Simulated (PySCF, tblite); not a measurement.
# C3H9BNP: geometry, infrared bands and NMR shifts

Wanted: the infrared bands and NMR shifts of C3H9BNP (`[BH3-][P@@H+](C)CC#N`), by calculation.

Programs: tblite 0.8.0 and PySCF 2.14.0, with density-fitted response routines of our own. Each step states its level of theory. These are calculated values for one molecule in the gas phase, unless marked as measured. Atoms count from 0, in the outputs and in this text.

## 1. Starting geometry

15 atoms, charge 0, multiplicity 1; geometry from: force field or distance geometry start.

Bonds of the start (Å): B0–P1 1.89, P1–C2 1.79, P1–C3 1.81, C3–C4 1.45, C4–N5 1.16, B0–H6 1.19, B0–H7 1.19, B0–H8 1.19, P1–H9 1.41, C2–H10 1.13, C2–H11 1.12, C2–H12 1.11, C3–H13 1.09, C3–H14 1.11.

## 2. Optimising the geometry with GFN2-xTB

What the job is given:

```
{"job": {"kind": "relax", "xc": "GFN2-xTB", "basis": "xTB"}, "charge": 0, "multiplicity": 1}
B      1.960400    -0.478400     0.053500
P      0.222500     0.229400     0.290200
C     -0.164500     1.579700    -0.813600
C     -1.004200    -1.081600     0.047200
C     -2.143900    -0.849100     0.919900
N     -3.068100    -0.645800     1.587900
H      2.618800     0.387700    -0.418500
H      2.364300    -0.839800     1.115000
H      1.854500    -1.418700    -0.663500
H      0.132600     0.656100     1.635300
H     -1.216900     1.908100    -0.562700
H     -0.166400     1.252900    -1.883000
H      0.558700     2.407100    -0.647900
H     -1.348100    -1.015800    -0.987500
H     -0.604200    -2.083800     0.305800
```

The run is started by

```console
OMP_NUM_THREADS=1 python probes_run.py task.json out
```

This one command runs all jobs of the session in turn.

What it wrote:

```text
step      E/eV     max force
  0    -479.63962    2.648
  1    -479.75744    5.048
  2    -479.80770    3.529
  3    -479.92000    0.822
  4    -479.95649    0.566
  5    -480.00509    0.749
  6    -480.01782    0.392
  7    -480.02846    0.221
  8    -480.03953    0.453
  9    -480.05102    0.502
 10    -480.05766    0.239
 11    -480.06096    0.128
 12    -480.06302    0.199
 13    -480.06489    0.207
 14    -480.06673    0.125
 15    -480.06845    0.113
 16    -480.06997    0.165
 17    -480.07139    0.174
 18    -480.07287    0.115
 19    -480.07453    0.139
 20    -480.07641    0.130
 21    -480.07851    0.191
 22    -480.08086    0.169
 23    -480.08374    0.162
 24    -480.08772    0.228
 25    -480.09305    0.330
 26    -480.09939    0.388
 27    -480.10737    0.332
 28    -480.11622    0.298
 29    -480.12369    0.356
 30    -480.12888    0.255
 31    -480.13205    0.159
 32    -480.13285    0.338
 33    -480.13560    0.196
 34    -480.13762    0.113
 35    -480.14215    0.089
 36    -480.14312    0.097
 37    -480.14455    0.094
 38    -480.14576    0.081
 39    -480.14741    0.094
 40    -480.14847    0.073
 41    -480.14915    0.071
 42    -480.14974    0.067
 43    -480.15064    0.087
 44    -480.15263    0.091
 45    -480.15379    0.082
 46    -480.15454    0.063
 47    -480.15512    0.056
 48    -480.15608    0.085
 49    -480.15716    0.096
 50    -480.15803    0.066
 51    -480.15851    0.048
 52    -480.15886    0.052
 53    -480.15928    0.052
 54    -480.15983    0.062
 55    -480.16029    0.048
 56    -480.16054    0.039
 57    -480.16071    0.040
 58    -480.16098    0.042
 59    -480.16144    0.068
 60    -480.16210    0.076
 61    -480.16282    0.060
 62    -480.16346    0.073
 63    -480.16412    0.072
 64    -480.16502    0.082
 65    -480.16615    0.077
 66    -480.16695    0.073
 67    -480.16751    0.053
 68    -480.16797    0.065
 69    -480.16848    0.063
 70    -480.16909    0.054
 71    -480.16963    0.065
 72    -480.17001    0.047
 73    -480.17038    0.041
 74    -480.17072    0.036
 75    -480.17096    0.037
 76    -480.17114    0.042
 77    -480.17131    0.032
 78    -480.17158    0.036
 79    -480.17192    0.042
 80    -480.17232    0.045
 81    -480.17272    0.049
 82    -480.17305    0.039
 83    -480.17327    0.035
 84    -480.17341    0.037
 85    -480.17351    0.041
 86    -480.17360    0.048
 87    -480.17369    0.044
 88    -480.17379    0.027
 89    -480.17388    0.022
 90    -480.17394    0.023
 91    -480.17398    0.017
 92    -480.17401    0.029
 93    -480.17405    0.017
 94    -480.17412    0.022
 95    -480.17419    0.038
 96    -480.17426    0.033
 97    -480.17431    0.016
 98    -480.17435    0.017
 99    -480.17440    0.032
100    -480.17444    0.039
101    -480.17448    0.031
102    -480.17450    0.017
103    -480.17452    0.011
104    -480.17455    0.021
105    -480.17458    0.014
106    -480.17460    0.043
107    -480.17462    0.007
```

Step by step: (not every step is listed)

```
step  energy from step 0 (eV)  largest force (eV/Å)
   0                   0.0000                2.6475
   1                  -0.1178                5.0479
   2                  -0.1681                3.5294
   3                  -0.2804                0.8223
   4                  -0.3169                0.5659
   5                  -0.3655                0.7489
   6                  -0.3782                0.3921
   7                  -0.3888                0.2210
   8                  -0.3999                0.4525
  17                  -0.4318                0.1738
  26                  -0.4598                0.3883
  35                  -0.5025                0.0894
  44                  -0.5130                0.0909
  53                  -0.5197                0.0519
  62                  -0.5238                0.0731
  71                  -0.5300                0.0646
  80                  -0.5327                0.0447
  89                  -0.5343                0.0217
  98                  -0.5347                0.0168
 102                  -0.5349                0.0171
 103                  -0.5349                0.0114
 104                  -0.5349                0.0214
 105                  -0.5350                0.0144
 106                  -0.5350                0.0427
 107                  -0.5350                0.0073
```

Distances of close pairs at the start and the end, largest changes first:

```
  bond  before (Å)  after (Å)  change (Å)
 P1–C3       1.812      1.858      +0.046
 P1–C2       1.786      1.829      +0.043
C2–H10       1.131      1.089      -0.042
C2–H11       1.118      1.090      -0.028
 C3–C4       1.454      1.431      -0.023
C2–H12       1.111      1.089      -0.022
 B0–P1       1.891      1.911      +0.019
C3–H14       1.110      1.094      -0.016
```

The final coordinates are the input of the step that follows.

## 3. Infrared spectrum with GFN2-xTB

What the job is given:

```
{"job": {"kind": "ir", "xc": "GFN2-xTB", "basis": "xTB"}, "charge": 0, "multiplicity": 1}
B      2.101642    -0.505071    -0.125812
P      0.376673     0.161788     0.354141
C     -0.319329     1.502945    -0.677027
C     -0.953162    -1.134487     0.290397
C     -2.224522    -0.586829     0.653731
N     -3.221432    -0.108140     0.945761
H      2.839187     0.424128    -0.046730
H      2.344436    -1.383792     0.638421
H      1.930678    -0.879432    -1.248143
H      0.100682     0.675855     1.625262
H     -1.345931     1.737369    -0.399337
H     -0.277853     1.192741    -1.721591
H      0.305182     2.387227    -0.558392
H     -0.983894    -1.535105    -0.727938
H     -0.676773    -1.941207     0.975345
```

What it wrote:

```text
mode    cm-1     km/mol
  1      55.5     20.62
  2     104.6     16.96
  3     143.9      0.72
  4     155.0      0.70
  5     180.8      0.07
  6     186.8      0.52
  7     237.3      0.45
  8     374.5      1.74
  9     458.2      0.90
 10     546.9      1.64
 11     662.2     29.80
 12     687.0      5.00
 13     708.5     18.54
 14     736.2     16.30
 15     782.5     27.74
 16     824.0     24.37
 17     883.3     54.32
 18     898.7     66.59
 19     964.4    111.30
 20     995.1     21.86
 21    1055.8      1.45
 22    1084.4    154.24
 23    1171.6     84.89
 24    1199.3     34.59
 25    1202.9     28.98
 26    1317.2      8.45
 27    1372.0     12.72
 28    1420.5      3.77
 29    1433.2      5.45
 30    2258.3    267.26
 31    2397.7    301.96
 32    2402.3    132.91
 33    2457.0    156.50
 34    2463.8    141.17
 35    2935.4      1.99
 36    2949.6      3.34
 37    2992.2      2.57
 38    3002.7      3.32
 39    3010.9      3.56
```

The strongest bands and the atoms that carry them (share of the mass-weighted mode):

```
cm⁻¹  km/mol                                 atoms
 964   111.3  H9 42 %, H11 19 %, C2 13 %, H10 13 %
1084   154.2    H8 29 %, H7 27 %, H6 26 %, B0 16 %
1172    84.9           C3 37 %, H13 30 %, H14 26 %
2258   267.3                               H9 97 %
2398   302.0                      C4 59 %, N5 38 %
2402   132.9                               H8 90 %
2457   156.5                               H7 91 %
2464   141.2                               H6 91 %
```

## 4. Shielding tensors: PBE0/pcSseg-1

Settings changed since step 3:

```diff
@@ -1,2 +1,2 @@
-{"job": {"kind": "ir", "xc": "GFN2-xTB", "basis": "xTB"}, "charge": 0, "multiplicity": 1}
+{"job": {"kind": "nmr", "xc": "PBE0", "basis": "pcSseg-1"}, "charge": 0, "multiplicity": 1}
 B      2.101642    -0.505071    -0.125812
```

Level: GIAO PBE0/pcSseg-1 NMR shielding, non-relativistic, gas phase.

What it wrote:

```text
coarse grid: 12616 points
cycle   1  E = -540.1178654699  dE =  5.891e-01  |g| = 5.763e-01  |ddm| = 3.365e+00
cycle   2  E = -539.9634835820  dE =  1.544e-01  |g| = 1.019e+00  |ddm| = 1.595e+00
cycle   3  E = -540.2022471159  dE = -2.388e-01  |g| = 2.200e-01  |ddm| = 9.622e-01
cycle   4  E = -540.2137479803  dE = -1.150e-02  |g| = 3.294e-02  |ddm| = 1.907e-01
cycle   5  E = -540.2139892623  dE = -2.413e-04  |g| = 9.308e-03  |ddm| = 4.217e-02
cycle   6  E = -540.2140130278  dE = -2.377e-05  |g| = 1.380e-03  |ddm| = 1.229e-02
cycle   7  E = -540.2140134185  dE = -3.907e-07  |g| = 6.122e-04  |ddm| = 1.655e-03
final grid: 116104 points
cycle   8  E = -540.2487373240  dE = -3.322e-05  |g| = 7.047e-03  |ddm| = 2.940e-02
cycle   9  E = -540.2487374704  dE = -1.464e-07  |g| = 7.185e-03  |ddm| = 1.206e-02
cycle  10  E = -540.2487504217  dE = -1.295e-05  |g| = 5.414e-04  |ddm| = 5.964e-03
cycle  11  E = -540.2487504879  dE = -6.625e-08  |g| = 2.502e-04  |ddm| = 6.492e-04
cycle  12  E = -540.2487504979  dE = -9.962e-09  |g| = 1.351e-04  |ddm| = 2.453e-04
cycle  13  E = -540.2487505019  dE = -3.999e-09  |g| = 1.667e-05  |ddm| = 1.173e-04
cycle  14  E = -540.2487505020  dE = -8.595e-11  |g| = 4.862e-06  |ddm| = 2.775e-05
converged SCF energy = -540.2487505020

GIAO shielding tensors (ppm)
atom      isotropic    diamagn.    paramagn.     s11        s22        s33       span
  0 B      149.534     189.432     -39.898    145.442    145.716    157.444     12.003
  1 P      344.460     968.220    -623.760    279.104    335.603    418.672    139.567
  2 C      178.012     256.936     -78.925    169.014    175.020    190.000     20.986
  3 C      172.963     256.279     -83.316    160.140    171.362    187.389     27.249
  4 C       66.516     261.719    -195.204    -50.174    -42.945    292.667    342.841
  5 N      -38.528     339.637    -378.165   -209.288   -199.567    293.271    502.558
  6 H       30.778      28.929       1.849     27.170     29.024     36.140      8.970
  7 H       30.853      28.984       1.869     27.109     29.381     36.067      8.958
  8 H       30.985      29.386       1.598     27.614     29.792     35.549      7.935
  9 H       26.760      31.541      -4.781     23.661     24.431     32.187      8.526
 10 H       29.520      32.498      -2.978     23.979     28.540     36.042     12.063
 11 H       30.518      32.002      -1.484     26.579     27.858     37.115     10.536
 12 H       30.251      30.804      -0.553     25.525     27.375     37.851     12.326
 13 H       29.475      30.797      -1.322     24.917     28.384     35.123     10.206
 14 H       29.149      29.457      -0.307     23.460     28.215     35.773     12.313
```

Run time: 15 s. Hardware: 1 thread of Intel Xeon 6975P-C, shared host; peak memory 0.72 GiB.

Shifts follow as δ = σ(reference) − σ, with reference shieldings (ppm) from runs at the same level and on the same kind of geometry: ¹H TMS 31.72, ¹³C TMS 186.9, ¹⁵N NH3 267.7, ³¹P H3PO4 318.4, ¹¹B BF3·OEt2 100.1. The references are single molecules in the gas phase, so shifts against H2O, NH3, PH3, H3PO4 or CFCl3 are not on the usual liquid scales and can be off by tens of ppm. Atoms listed in one row are averaged.

```
        atoms                                         environment  σ (ppm)  δ (ppm)  δ scaled to CDCl3
           C4                                      nitrile carbon     66.5    120.4              115.6
           C3                 sp3 CH2 bonded to P, α to a nitrile    173.0     14.0               11.7
           C2                           methyl carbon bonded to P    178.0      8.9                6.8
           H9           hydrogen on a phosphorus bonded to 2 C, B    26.76     4.96                  –
          H14  hydrogen on an sp3 CH2 bonded to P, α to a nitrile    29.15     2.57               2.53
          H13  hydrogen on an sp3 CH2 bonded to P, α to a nitrile    29.47     2.24               2.22
H10, H11, H12             hydrogen on a methyl carbon bonded to P    30.10     1.62               1.63
   H6, H7, H8                     hydrogen on a boron bonded to P    30.87     0.85                  –
           B0                              boron bonded to P, 3 H    149.5    -49.5                  –
           P1                      phosphorus bonded to 2 C, B, H    344.5    -26.1                  –
           N5                                    nitrile nitrogen    -38.5    306.3                  –
```

The scaled column applies a straight-line fit of computed shieldings to shifts measured in CDCl3 (root-mean-square error 0.16 ppm for H, 1.9 ppm for C).

The run also stored atomic charges by several schemes (e):

```
atoms  Mulliken    IAO  Hirshfeld  ESP fit
   B0     -0.20  -0.68      -0.16    -0.34
   P1      0.25   0.93       0.38     0.63
   C2     -0.49  -0.63      -0.14    -0.57
   C3     -0.39  -0.50      -0.07    -0.58
   C4      0.06   0.13       0.08     0.47
   N5     -0.23  -0.24      -0.22    -0.48
```

Mayer bond orders: B0–P1 0.83, P1–C2 1.00, P1–C3 0.91, C3–C4 1.01, C4–N5 3.02.

## 5. What came out

| quantity | value |
| --- | --- |
| strongest single infrared mode (GFN2-xTB) | 2398 cm⁻¹, 302 km/mol |
| zero-point energy (GFN2-xTB) | 69.6 kcal/mol |
| ¹³C shifts against TMS (PBE0/pcSseg-1) | 120.4, 14.0, 8.9 ppm |
| ¹H shifts against TMS (PBE0/pcSseg-1, means over atoms taken as alike) | 4.96, 2.57, 2.24, 1.62, 0.85 ppm |
| ¹¹B shifts against BF3·OEt2 (PBE0/pcSseg-1) | -49.5 ppm |
| ³¹P shifts against H3PO4 (PBE0/pcSseg-1) | -26.1 ppm |
| ¹⁵N shifts against NH3 (PBE0/pcSseg-1) | 306.3 ppm |

Over 107 steps the energy fell by 0.535 eV; of the close pairs, P1–C3 changed most, 1.812 to 1.858 Å. No mode is imaginary among the 39: a minimum at this level. The strongest single mode, at 2398 cm⁻¹, moves mainly C4 and N5. Unscaled tight-binding wavenumbers are off by several per cent, some by more. Its intensities can rank the bands wrongly. C4 (nitrile carbon) lies farthest downfield among carbon, at 120.4 ppm; typical of a nitrile. At PBE0/pcSseg-1: The largest span, 503 ppm, is at N5, where the paramagnetic term is -378 ppm.
